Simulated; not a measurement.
# Li2SiS3: a trial structure relaxed

Where does this trial cell of Li2SiS3 go when cell and atoms are let free?

Method: DFT PBE, scalar-relativistic, plane waves, PAW.

**1. Starting point**

It takes space group P-3m1 (No. 164, trigonal). The conventional cell has a = 3.121 Å, b = 3.121 Å, c = 7.636 Å, α = 90.00°, β = 90.00°, γ = 120.00°. Li (site symmetry 3m) is surrounded by 6 S at 2.33 Å. Si (site symmetry -3m) is surrounded by 6 S at 2.00 Å. Around S (site symmetry -3m) lie 6 Li at 2.33 Å. Around S (site symmetry 3m) lie 3 Si at 2.00 Å and 3 Li at 2.33 Å.

As a file:

```cif
data_structure
_symmetry_space_group_name_H-M 'P-3m1'
_symmetry_Int_Tables_number 164
_cell_length_a 3.1206
_cell_length_b 3.1206
_cell_length_c 7.6361
_cell_angle_alpha 90.000
_cell_angle_beta 90.000
_cell_angle_gamma 120.000
_cell_volume 64.40
loop_
_atom_site_label
_atom_site_type_symbol
_atom_site_symmetry_multiplicity
_atom_site_Wyckoff_symbol
_atom_site_fract_x
_atom_site_fract_y
_atom_site_fract_z
_atom_site_occupancy
Li1 Li 2 d 0.66667 0.33333 0.19292 1
Si1 Si 1 b 0.00000 0.00000 0.50000 1
S1 S 1 a 0.00000 0.00000 0.00000 1
S2 S 2 d 0.33333 0.66667 0.38584 1
```

Recipe of the guess: close-packed anion layers stacked ABC|A, with sites between them filled layer by layer (P-3m1, No. 164). The dimensions are guesses.

**2. The guess as it stands, on a coarse mesh**

The input, input.yaml:

```yaml
crystal:
  lattice:
    - [3.12057029, 0.0, 0.0]
    - [-1.56028515, 2.70249315, 0.0]
    - [0.0, 0.0, 7.63610344]
  atoms:
    - { symbol: Li, position: [0.66666667, 0.33333333, 0.19292248] }
    - { symbol: Li, position: [0.33333333, 0.66666667, 0.80707752] }
    - { symbol: Si, position: [0.0, 0.0, 0.5] }
    - { symbol: S, position: [0.0, 0.0, 0.0] }
    - { symbol: S, position: [0.33333333, 0.66666667, 0.38584496] }
    - { symbol: S, position: [0.66666667, 0.33333333, 0.61415504] }
basis:
  ecutwfc: 420
kpoints:
  mp_grid: { grid: [6, 6, 2] }
hamiltonian:
  xc: pbe
scf:
  occupations: { method: gaussian, width: 0.1 }
  lower_state_search: "off"
output:
  forces: true
  stress: true
  eigenvalues: true
```

The run is started by

```sh
$ dft run input.yaml --threads 1 --pin off --max-ram 2048MiB --backend cpu --events-out ev --progress --plain --runs-dir out
```

The log of the run, shortened:

```text
Warning: RAYON_NUM_THREADS=1 ignored (pool sized by the plan → 1); use --threads N
[...]
Pseudopotentials: kind: paw
Pseudopotential: Li, paw, valence charge 3, recommended cutoff 420 eV (normal), Li.paw
Pseudopotential: Si, paw, valence charge 4, recommended cutoff 420 eV (normal), Si.paw
Pseudopotential: S, paw, valence charge 6, recommended cutoff 420 eV (normal), S.paw
Functional definition: PBE
[...]
Crystal: 6 atoms, lattice volume = 64.398 Å³
Basis set: ecut = 420 eV, 1249 PW (Γ), exchange–correlation on 48×48×108 points (8 copies of the dense FFT grid, shifted against one another)
Bands: 20, of which v1, the nominal top of the filled ones, is band 14 counted from 1 (13 counted from 0)
Symmetry: 12 space group operations
[...]
  atom   1  Li    -0.00000000    -0.00000000    -1.67814778
  atom   2  Li     0.00000000     0.00000000     1.67814778
  atom   3  Si    -0.00000000     0.00000000     0.00000000
  atom   4  S      0.00000000     0.00000000     0.00000000
  atom   5  S     -0.00000000    -0.00000000    -9.48715840
  atom   6  S      0.00000000     0.00000000     9.48715840
[...]
--- Stress (GPa, compression-positive) ---
       75.843772       0.000000      -0.000000
        0.000000      75.843772      -0.000000
       -0.000000      -0.000000      69.306047
  P = ⅓ Tr σ = 73.6645 GPa (736.645 kbar)
--- Band table (eV; the first three rows and the last of 14) ---
  k-point 0: bands = ["-34.0310", "-34.0274", "-10.4485", "-4.3133", "-1.7220", "3.7184", "5.5680", "5.5680", "6.6192", "6.6192", "7.2346", "10.0419", "12.8972", "12.8972", "13.0471", "13.9148", "13.9148", "14.0633", "15.6742", "15.6742"]
[...]
```

It took 1.7 s on 1 thread of Arm Neoverse V1, shared host; peak memory 0.31 GiB.

The probe gives pressure 73.7 GPa, largest force 9.49 eV/Å, gap on this mesh none (metal). A guess like this is first relaxed loosely on the coarse mesh.

**3. Rough relaxation on the coarse mesh**

input.yaml: that of step 2 with these lines changed.

```diff
@@ -25 +25,6 @@
   eigenvalues: true
+relax:
+  adjacent_minimum: "off"
+  f_tol: 0.04
+  max_steps: 70
+  cell: { stress_tol: 0.4 }
```

The run is started by

```sh
$ dft run input.yaml --threads 1 --pin off --max-ram 2048MiB --backend cpu --events-out ev --progress --plain --runs-dir out
```

The log of the run:

```text
Warning: RAYON_NUM_THREADS=1 ignored (pool sized by the plan → 1); use --threads N
Engine: dft, aarch64-unknown-linux-gnu
[... 5 set-up lines as earlier in the session ...]
  parameter kappa = 0.804
  parameter beta = 0.06672455060314922
  exchange = pbe_x(kappa = kappa, mu = beta*pi^2/3)
  correlation = pbe_c(beta = beta)
Crystal: 6 atoms, lattice volume = 64.398 Å³
Basis set: ecut = 420 eV, 1249 PW (Γ), exchange–correlation on 48×48×108 points (8 copies of the dense FFT grid, shifted against one another)
Bands: 20, of which v1, the nominal top of the filled ones, is band 14 counted from 1 (13 counted from 0)
[... 1 set-up line as earlier in the session ...]
Space group: P-3m1 (ITA 164), of the structure as read, at distance tolerance 4.0e-5 Å
k-points: 14 of 72
Non-local potential: Li, projectors of the file, l = 0: 3, l = 1: 2, l = 2: 1
Non-local potential: Si, projectors of the file, l = 0: 2, l = 1: 2, l = 2: 2
Non-local potential: S, projectors of the file, l = 0: 2, l = 1: 2, l = 2: 2
PAW form: soft (Blöchl's): semilocal exchange-correlation on the pseudo side does not see the compensation charge
PAW one-centre angular grid: Li, 110 points (default); XC on 64 Gauss nodes
PAW one-centre angular grid: Si, 110 points (default); XC on 64 Gauss nodes
PAW one-centre angular grid: S, 110 points (default); XC on 64 Gauss nodes
Initial density: superposition of atomic densities (neutral atoms: chi_scale 0, normalization atom), corrected by the library's trained network
Initial wavefunctions: pseudopotential atomic-orbital guess
Functional: x = pbe(κ = 0.804, μ = 0.2195149727645171), c = pbe(β = 0.06672455060314922)
SCF iter   1: F=—  HF=-3748.564775 eV  |F-HF|=—  |Δ(HF+E_count)|=         —  Δρ=1.40e-2  dr2=4.95e-1  ethr=1.77e-3  ⟨swp⟩=6.8  Hψ=1720  notcnv=0  defer=3
preconditioner: auto → none  [insulator: Δε(μ)=0.359 eV  Ē_g=12.065 eV  σ=0.100 eV  W_gap=0.69  n_scr=10 (ndim 8)  ℏωp=22.7 eV  f_vac=0.000  D(μ)=1.26/eV (n_scr^D=4)  ε∞_Penn≈4.5]
SCF iter   2: F=—  HF=-3748.492101 eV  |F-HF|=—  |Δ(HF+E_count)|=   7.27e-2  Δρ=6.92e-3  dr2=2.07e-1  ethr=1.77e-3  ⟨swp⟩=2.3  Hψ=458  notcnv=0  defer=21
SCF iter   3: F=—  HF=-3748.480202 eV  |F-HF|=—  |Δ(HF+E_count)|=   1.19e-2  Δρ=3.44e-3  dr2=2.64e-2  ethr=7.40e-4  ⟨swp⟩=1.1  Hψ=260  notcnv=0  defer=21
SCF iter   4: F=—  HF=-3748.478695 eV  |F-HF|=—  |Δ(HF+E_count)|=   1.51e-3  Δρ=1.16e-3  dr2=1.39e-3  ethr=9.41e-5  ⟨swp⟩=1.0  Hψ=299  notcnv=0  defer=21
SCF iter   5: F=—  HF=-3748.478771 eV  |F-HF|=—  |Δ(HF+E_count)|=   7.58e-5  Δρ=7.86e-4  dr2=1.97e-3  ethr=4.96e-6  ⟨swp⟩=1.8  Hψ=348  notcnv=0  defer=20
SCF iter   6: F=—  HF=-3748.478693 eV  |F-HF|=—  |Δ(HF+E_count)|=   7.72e-5  Δρ=1.86e-4  dr2=1.12e-4  ethr=4.96e-6  ⟨swp⟩=1.0  Hψ=260  notcnv=0  defer=20
SCF iter   7: F=—  HF=-3748.478691 eV  |F-HF|=—  |Δ(HF+E_count)|=   2.50e-6  Δρ=3.51e-5  dr2=1.09e-6  ethr=3.99e-7  ⟨swp⟩=1.0  Hψ=260  notcnv=0  defer=20
SCF iter   8: F=—  HF=-3748.478769 eV  |F-HF|=—  |Δ(HF+E_count)|=   7.78e-5  Δρ=1.13e-5  dr2=5.32e-7  ethr=3.91e-9  ⟨swp⟩=2.4  Hψ=365  notcnv=0  defer=20
SCF iter   9: F=—  HF=-3748.478769 eV  |F-HF|=—  |Δ(HF+E_count)|=   1.62e-8  Δρ=6.40e-6  dr2=1.72e-7  ethr=1.90e-9  ⟨swp⟩=1.0  Hψ=260  notcnv=0  defer=20
SCF iter  10: F=-3748.478769 eV  HF=-3748.478769 eV  |F-HF|=9.93e-9  |Δ(HF+E_count)|=   9.06e-9  Δρ=1.59e-6  dr2=1.06e-8  ethr=3.57e-10  ⟨swp⟩=8.5  Hψ=1124  notcnv=0
SCF 1 converged in 10 iterations: F = -3748.478769 eV  dr2 = 1.06e-8
relax step   1: F+E_penalty+E_count = -3748.47876876 eV  Δ(F+E_penalty+E_count) = +0.000e0 eV  max|allowed force component| = 9.487e0 eV/Å  Δτ_max = 0.0000 Å  P = +73.665 GPa  Ω = 64.398 Å³  (10 SCF iters, dr2 threshold 1.00e-7 eV, accepted)
Crystal: 6 atoms, lattice volume = 74.168 Å³
Basis set: ecut = 420 eV, 1515 PW (Γ), exchange–correlation on 48×48×108 points (8 copies of the dense FFT grid, shifted against one another)
Initial density: handed on by an earlier stage of this run
Initial wavefunctions: those handed on with the density
iter 1 solved again at ethr=1.80e-3 eV; its pass at ethr=3.10e-3 eV (dr2=5.03e-1 eV) is discarded
SCF iter   1: F=—  HF=-3753.715054 eV  |F-HF|=—  |Δ(HF+E_count)|=         —  Δρ=1.74e-2  dr2=5.00e-1  ethr=1.80e-3  ⟨swp⟩=1.1  Hψ=1921  notcnv=0
preconditioner: auto → none  [insulator: Δε(μ)=0.590 eV  Ē_g=11.274 eV  σ=0.100 eV  W_gap=0.88  n_scr=10 (ndim 8)  ℏωp=21.1 eV  f_vac=0.000  D(μ)=1.36/eV (n_scr^D=4)  ε∞_Penn≈4.5]
SCF iter   2: F=—  HF=-3753.634468 eV  |F-HF|=—  |Δ(HF+E_count)|=   8.06e-2  Δρ=7.57e-3  dr2=4.56e-2  ethr=1.78e-3  ⟨swp⟩=2.5  Hψ=461  notcnv=0
SCF iter   3: F=—  HF=-3753.623180 eV  |F-HF|=—  |Δ(HF+E_count)|=   1.13e-2  Δρ=2.71e-3  dr2=7.11e-3  ethr=1.63e-4  ⟨swp⟩=2.8  Hψ=520  notcnv=0  defer=3
SCF iter   4: F=—  HF=-3753.622061 eV  |F-HF|=—  |Δ(HF+E_count)|=   1.12e-3  Δρ=5.34e-4  dr2=1.06e-4  ethr=2.54e-5  ⟨swp⟩=2.1  Hψ=352  notcnv=0  defer=3
SCF iter   5: F=—  HF=-3753.622121 eV  |F-HF|=—  |Δ(HF+E_count)|=   5.97e-5  Δρ=7.12e-5  dr2=5.56e-6  ethr=3.77e-7  ⟨swp⟩=2.1  Hψ=411  notcnv=0  defer=3
SCF iter   6: F=—  HF=-3753.622122 eV  |F-HF|=—  |Δ(HF+E_count)|=   1.01e-6  Δρ=2.16e-5  dr2=1.80e-6  ethr=2.14e-9  ⟨swp⟩=9.7  Hψ=1542  notcnv=0
SCF iter   7: F=-3753.622122 eV  HF=-3753.622122 eV  |F-HF|=2.95e-8  |Δ(HF+E_count)|=   2.34e-7  Δρ=5.76e-6  dr2=4.50e-8  ethr=2.14e-9  ⟨swp⟩=4.1  Hψ=830  notcnv=0
SCF 2 converged in 7 iterations: F = -3753.622122 eV  dr2 = 4.50e-8
relax step   2: F+E_penalty+E_count = -3753.62212194 eV  Δ(F+E_penalty+E_count) = -5.143e0 eV  max|allowed force component| = 3.891e0 eV/Å  Δτ_max = 0.1376 Å  P = +29.001 GPa  Ω = 74.168 Å³  energy of the carried Pulay correction = -1.278e-3 eV  (7 SCF iters, dr2 threshold 6.00e-7 eV, accepted)
Crystal: 6 atoms, lattice volume = 79.260 Å³
Basis set: ecut = 420 eV, 1575 PW (Γ), exchange–correlation on 48×48×108 points (8 copies of the dense FFT grid, shifted against one another)
iter 1 solved again at ethr=1.31e-4 eV; its pass at ethr=3.10e-3 eV (dr2=3.68e-2 eV) is discarded
SCF iter   1: F=—  HF=-3755.146251 eV  |F-HF|=—  |Δ(HF+E_count)|=         —  Δρ=8.47e-3  dr2=3.80e-2  ethr=1.31e-4  ⟨swp⟩=1.1  Hψ=1743  notcnv=0
preconditioner: auto → none  [insulator: Δε(μ)=0.442 eV  Ē_g=10.765 eV  σ=0.100 eV  W_gap=0.72  n_scr=12 (ndim 8)  ℏωp=20.4 eV  f_vac=0.000  D(μ)=1.05/eV (n_scr^D=4)  ε∞_Penn≈4.6]
SCF iter   2: F=—  HF=-3755.144311 eV  |F-HF|=—  |Δ(HF+E_count)|=   1.94e-3  Δρ=4.18e-3  dr2=7.48e-3  ethr=1.31e-4  ⟨swp⟩=1.5  Hψ=310  notcnv=0
SCF iter   3: F=—  HF=-3755.145536 eV  |F-HF|=—  |Δ(HF+E_count)|=   1.23e-3  Δρ=9.08e-4  dr2=1.69e-3  ethr=2.67e-5  ⟨swp⟩=2.6  Hψ=435  notcnv=0
SCF iter   4: F=—  HF=-3755.145168 eV  |F-HF|=—  |Δ(HF+E_count)|=   3.68e-4  Δρ=2.06e-4  dr2=2.19e-5  ethr=6.05e-6  ⟨swp⟩=2.1  Hψ=375  notcnv=0
SCF iter   5: F=—  HF=-3755.145116 eV  |F-HF|=—  |Δ(HF+E_count)|=   5.27e-5  Δρ=2.60e-5  dr2=2.10e-7  ethr=7.81e-8  ⟨swp⟩=2.6  Hψ=486  notcnv=0
SCF iter   6: F=-3755.145116 eV  HF=-3755.145116 eV  |F-HF|=1.27e-8  |Δ(HF+E_count)|=   2.63e-7  Δρ=5.80e-6  dr2=1.26e-8  ethr=7.48e-10  ⟨swp⟩=4.1  Hψ=1336  notcnv=0
SCF 3 converged in 6 iterations: F = -3755.145116 eV  dr2 = 1.26e-8
relax step   3: F+E_penalty+E_count = -3755.14511580 eV  Δ(F+E_penalty+E_count) = -1.523e0 eV  max|allowed force component| = 1.052e0 eV/Å  Δτ_max = 0.0959 Å  P = +14.966 GPa  Ω = 79.260 Å³  energy of the carried Pulay correction = -1.877e-3 eV  (6 SCF iters, dr2 threshold 6.00e-7 eV, accepted)
[... from here on, the SCF cycles and remarks between the steps are left out ...]
relax step   4: F+E_penalty+E_count = -3755.77840647 eV  Δ(F+E_penalty+E_count) = -6.333e-1 eV  max|allowed force component| = 5.125e-1 eV/Å  Δτ_max = 0.0917 Å  P = +6.066 GPa  Ω = 85.983 Å³  energy of the carried Pulay correction = -2.605e-3 eV  (6 SCF iters, dr2 threshold 6.00e-7 eV, accepted)
relax step   5: F+E_penalty+E_count = -3756.02052452 eV  Δ(F+E_penalty+E_count) = -2.421e-1 eV  max|allowed force component| = 2.967e-1 eV/Å  Δτ_max = 0.0807 Å  P = +1.474 GPa  Ω = 92.210 Å³  energy of the carried Pulay correction = -3.225e-3 eV  (6 SCF iters, dr2 threshold 6.00e-7 eV, accepted)
relax step   6: F+E_penalty+E_count = -3756.08753210 eV  Δ(F+E_penalty+E_count) = -6.701e-2 eV  max|allowed force component| = 9.883e-2 eV/Å  Δτ_max = 0.0650 Å  P = -0.025 GPa  Ω = 96.153 Å³  energy of the carried Pulay correction = -3.593e-3 eV  (6 SCF iters, dr2 threshold 6.00e-7 eV, accepted)
relax step   7: F+E_penalty+E_count = -3756.09238541 eV  Δ(F+E_penalty+E_count) = -4.853e-3 eV  max|allowed force component| = 2.384e-1 eV/Å  Δτ_max = 0.0367 Å  P = +0.411 GPa  Ω = 97.604 Å³  energy of the carried Pulay correction = -3.725e-3 eV  (7 SCF iters, dr2 threshold 6.00e-7 eV, accepted)
relax step   8: F+E_penalty+E_count = -3756.09772242 eV  Δ(F+E_penalty+E_count) = -5.337e-3 eV  max|allowed force component| = 3.739e-2 eV/Å  Δτ_max = 0.0130 Å  P = -0.080 GPa  Ω = 97.928 Å³  energy of the carried Pulay correction = -3.754e-3 eV  (6 SCF iters, dr2 threshold 6.00e-7 eV, accepted)
relax step   9: F+E_penalty+E_count = -3756.14319777 eV  Δ(F+E_penalty+E_count) = -4.548e-2 eV  max|allowed force component| = 3.744e-2 eV/Å  Δτ_max = 0.0000 Å  P = +0.404 GPa  Ω = 97.928 Å³  stress off target by 6.15e-1 GPa  SCF on the basis re-selected at this cell (its energy is not comparable with the rows above)  (6 SCF iters)
relax step  10: F+E_penalty+E_count = -3756.14850656 eV  Δ(F+E_penalty+E_count) = -5.309e-3 eV  max|allowed force component| = 5.183e-2 eV/Å  Δτ_max = 0.0195 Å  P = -0.124 GPa  Ω = 100.083 Å³  energy of the carried Pulay correction = -1.130e-4 eV  (6 SCF iters, dr2 threshold 6.00e-7 eV, accepted)
relax step  11: F+E_penalty+E_count = -3756.14974555 eV  Δ(F+E_penalty+E_count) = -1.239e-3 eV  max|allowed force component| = 3.449e-2 eV/Å  Δτ_max = 0.0120 Å  P = -0.123 GPa  Ω = 100.458 Å³  energy of the carried Pulay correction = -1.351e-4 eV  (6 SCF iters, dr2 threshold 1.68e-7 eV, accepted)
iter 1 solved again at ethr=8.61e-7 eV; its pass at ethr=3.10e-3 eV (dr2=2.41e-4 eV) is discarded
SCF iter   1: F=—  HF=-3756.149945 eV  |F-HF|=—  |Δ(HF+E_count)|=         —  Δρ=5.31e-5  dr2=1.37e-7  ethr=8.61e-7  ⟨swp⟩=2.7  Hψ=2173  notcnv=0
eigensolver tolerance schedule: the retry pair's looser diagonalisation over-reported the residual by 1754.90 of it (diagonalisation noise at 0.95 of the residual, at the tolerance the schedule requests for it); recorded, not acted on — ethr = c·dr2/N_el stays at c = 1.0e-1
preconditioner: auto → Kerker (q_TF=auto, 2.205 Å⁻¹)  [metal: Δε(μ)=0.061 eV  Ē_g=9.992 eV  σ=0.100 eV  W_gap=0.31  n_scr=24 (ndim 8)  ℏωp=18.1 eV  f_vac=0.000  D(μ)=3.09/eV (n_scr^D=24)]
SCF iter   2: F=—  HF=-3756.149879 eV  |F-HF|=—  |Δ(HF+E_count)|=   6.68e-5  Δρ=2.70e-5  dr2=4.31e-8  ethr=4.90e-10  ⟨swp⟩=2.6  Hψ=503  notcnv=0
SCF iter   3: F=—  HF=-3756.149891 eV  |F-HF|=—  |Δ(HF+E_count)|=   1.27e-5  Δρ=2.03e-6  dr2=4.69e-9  ethr=1.54e-10  ⟨swp⟩=2.4  Hψ=438  notcnv=0
iter 4 did not close the SCF: its close was put off for the readings that it lacked (scf_convergence_deferred on its scf_iter line)
SCF iter   4: F=-3756.149891 eV  HF=-3756.149891 eV  |F-HF|=9.47e-9  |Δ(HF+E_count)|=   2.84e-8  Δρ=9.86e-7  dr2=1.22e-9  ethr=1.68e-11  ⟨swp⟩=2.7  Hψ=422  notcnv=0
iter 5 did not close the SCF: its close was put off for the readings that it lacked (scf_convergence_deferred on its scf_iter line)
SCF iter   5: F=-3756.149891 eV  HF=-3756.149891 eV  |F-HF|=9.64e-11  |Δ(HF+E_count)|=   9.66e-9  Δρ=1.62e-7  dr2=3.60e-11  ethr=4.36e-12  ⟨swp⟩=2.2  Hψ=410  notcnv=0
SCF iter   6: F=-3756.149891 eV  HF=-3756.149891 eV  |F-HF|=9.09e-13  |Δ(HF+E_count)|=  1.15e-10  Δρ=4.62e-8  dr2=3.59e-12  ethr=1.00e-12  ⟨swp⟩=2.1  Hψ=759  notcnv=0
SCF 12 converged in 6 iterations: F = -3756.149891 eV  dr2 = 3.59e-12
relax step  12: F+E_penalty+E_count = -3756.14989138 eV  Δ(F+E_penalty+E_count) = -1.458e-4 eV  max|allowed force component| = 3.429e-2 eV/Å  Δτ_max = 0.0000 Å  P = -0.123 GPa  Ω = 100.458 Å³  stress off target by 1.73e-1 GPa  SCF on the basis re-selected at this cell (its energy is not comparable with the rows above)  (6 SCF iters)
basis re-selected at this cell: Δ(F+E_penalty+E_count) = -1.458e-4 eV, ΔP = -0.001 GPa vs the last step (what re-selecting the basis moved, of the pressure what is left beyond the Pulay correction that the steps carried, after the strain that the cell walked since its last selection, with what the two solves' SCF thresholds leave and, on support functions, any second-order correction that the steps lacked; it is no measure of the basis error at this ecutwfc). This SCF's stress stands 1.73e-1 GPa from its target on what of the cell is left free (relax.cell.stress_tol is 4.00e-1 GPa) and its largest allowed force component is 3.43e-2 eV/Å (relax.f_tol is 4.00e-2 eV/Å): within both
SCF converged after 6 iterations
Free energy (F): -3756.149891 eV
Harris-Foulkes:  -3756.149891 eV  (|F-HF|=9.09e-13)
Internal energy: -3756.134434 eV  (E = F + TS)
E sigma→0 (E₀):  -3756.142163 eV
Entropy (-TS):   -0.015457 eV (-2.576 meV/atom)
Fermi energy:    5.783575 eV
--- Per-component energies (eV) ---
  E_band       = -166.240966
  E_kinetic    = 408.845944
  E_local      = -636.624251  (includes V_loc(G=0)·N_el)
  E_nonlocal   = 42.907467
  E_hartree    = 200.462507
  E_xc         = -370.195899
  E_vxc        = -339.796373  (∫ρ·V_xc dr)
  E_paw        = -2355.333726  (= ΣΔE_a)
  E_vpaw       = -42.498807  (= ΣTr[D̂ρ^β])
  E_aug_tail   = 0.000043  (compensation charges beyond the density's cutoff)
  E_ewald      = -1046.196519
  E_smearing   = -0.015457  (= −TS)
  E_closure    = 0.000000  (closes the sum)
  Σ components = -3756.149891   (vs F -3756.149891, Δ=0.00e0)
--- Forces (eV/Å), atoms counted from 1 ---
  atom   1  Li     0.00000000    -0.00000000    -0.03429204
  atom   2  Li    -0.00000000     0.00000000     0.03429204
  atom   3  Si    -0.00000000     0.00000000     0.00000000
  atom   4  S      0.00000000     0.00000000     0.00000000
  atom   5  S      0.00000000    -0.00000000     0.01613814
  atom   6  S     -0.00000000     0.00000000    -0.01613814
  max |Σ_I F_I| component: 4.63e-18 eV/Å
--- Stress (GPa, compression-positive) ---
       -0.097965      -0.000000      -0.000000
       -0.000000      -0.097965       0.000000
       -0.000000       0.000000      -0.173284
  P = ⅓ Tr σ = -0.1231 GPa (-1.231 kbar)
--- Band table (eV; the first three rows and the last of 14) ---
  k-point 0: bands = ["-39.3078", "-39.3001", "-10.5378", "-8.1831", "-6.2842", "-1.2292", "2.1598", "3.3168", "3.3168", "3.3422", "3.3422", "4.1914", "6.1974", "6.1974", "6.6528", "7.8580", "8.8187", "8.8187", "10.1080", "12.1801"]
  k-point 1: bands = ["-39.3078", "-39.3001", "-10.5375", "-8.1869", "-6.2742", "-1.2977", "2.7978", "3.3168", "3.3168", "3.3423", "3.3423", "3.3521", "6.1969", "6.1969", "6.9161", "7.8494", "8.8164", "8.8164", "10.6905", "11.6385"]
  k-point 2: bands = ["-39.3064", "-39.2997", "-10.1801", "-7.9674", "-6.0754", "-1.1959", "0.9630", "2.2483", "2.2546", "2.5272", "3.7552", "4.1917", "4.9071", "5.8394", "7.1417", "8.5257", "9.4755", "9.6349", "10.8259", "11.3828"]
  k-point 13: bands = ["-39.2998", "-39.2998", "-7.6415", "-7.6415", "-5.1419", "-3.7445", "-0.5112", "-0.5112", "0.1027", "2.6811", "2.6811", "3.1751", "3.1751", "3.9992", "7.0715", "9.8862", "9.8862", "10.9189", "11.6196", "11.6196"]
--- Relaxed structure (10 steps of the walk, 10 accepted, 2 SCFs on fresh bases) ---
  F+E_penalty+E_count = -3756.14989138 eV   max|allowed force component| = 3.429e-2 eV/Å   (the final SCF, on the basis selected at the relaxed cell)
  cell:  # Å, volume = 100.4577 Å³
    - [3.4411794728054224, 3.1833378820735134e-9, -2.494002908830629e-32]
    - [-1.7205897391595626, 2.9801488408393686, -2.5780837219341573e-32]
    - [-4.4273393655174015e-32, -1.0615639204672703e-31, 9.795760080113384]
  atoms:
    - { symbol: Li, position: [0.6666666666666665, 0.3333333333333333, 0.12653760680289022] }
    - { symbol: Li, position: [0.33333333333333337, 0.6666666666666667, 0.8734623931971097] }
    - { symbol: Si, position: [-4.157670145133785e-34, 1.7865722964476283e-34, 0.5] }
    - { symbol: S, position: [1.585127744524474e-33, 2.5883027773045234e-34, -6.81521730136545e-19] }
    - { symbol: S, position: [0.33333333333333337, 0.6666666666666667, 0.3671618539968447] }
    - { symbol: S, position: [0.6666666666666665, 0.3333333333333333, 0.6328381460031554] }
```

It took 21 s on 1 thread of Arm Neoverse V1, shared host; peak memory 0.35 GiB.

Step by step:

```
step  energy from step 1 (eV/cell)  largest force component (eV/Å)  pressure (GPa)  volume (Å³)
   1                        0.0000                          9.4872           73.66        64.40
   2                       -5.1434                          3.8912           29.00        74.17
   3                       -6.6663                          1.0520           14.97        79.26
   4                       -7.2996                          0.5125            6.07        85.98
   5                       -7.5418                          0.2967            1.47        92.21
   6                       -7.6088                          0.0988           -0.03        96.15
   7                       -7.6136                          0.2384            0.41        97.60
   8                       -7.6190                          0.0374           -0.08        97.93
   9                       -7.6644                          0.0374            0.40        97.93
  10                       -7.6697                          0.0518           -0.12       100.08
  11                       -7.6710                          0.0345           -0.12       100.46
  12                       -7.6711                          0.0343           -0.12       100.46
```

Step 1 is the start. Steps 9, 12 each repeat the geometry before them on a plane-wave basis chosen anew, so the energy can jump there without any move.

|  | before | after | change |
| --- | --- | --- | --- |
| a (Å) | 3.121 | 3.441 | +10.3 % |
| b (Å) | 3.121 | 3.441 | +10.3 % |
| c (Å) | 7.636 | 9.796 | +28.3 % |
| volume (Å³/atom) | 10.73 | 16.74 | +56.0 % |
| shortest distance (Å) | 2.001 | 2.342 | +17.0 % |
| space group (0.01 Å) | P-3m1 | P-3m1 | same |

The run keeps the 12 symmetry operations of the start, so it could not have lowered the symmetry.

[end of part 1 of 2]
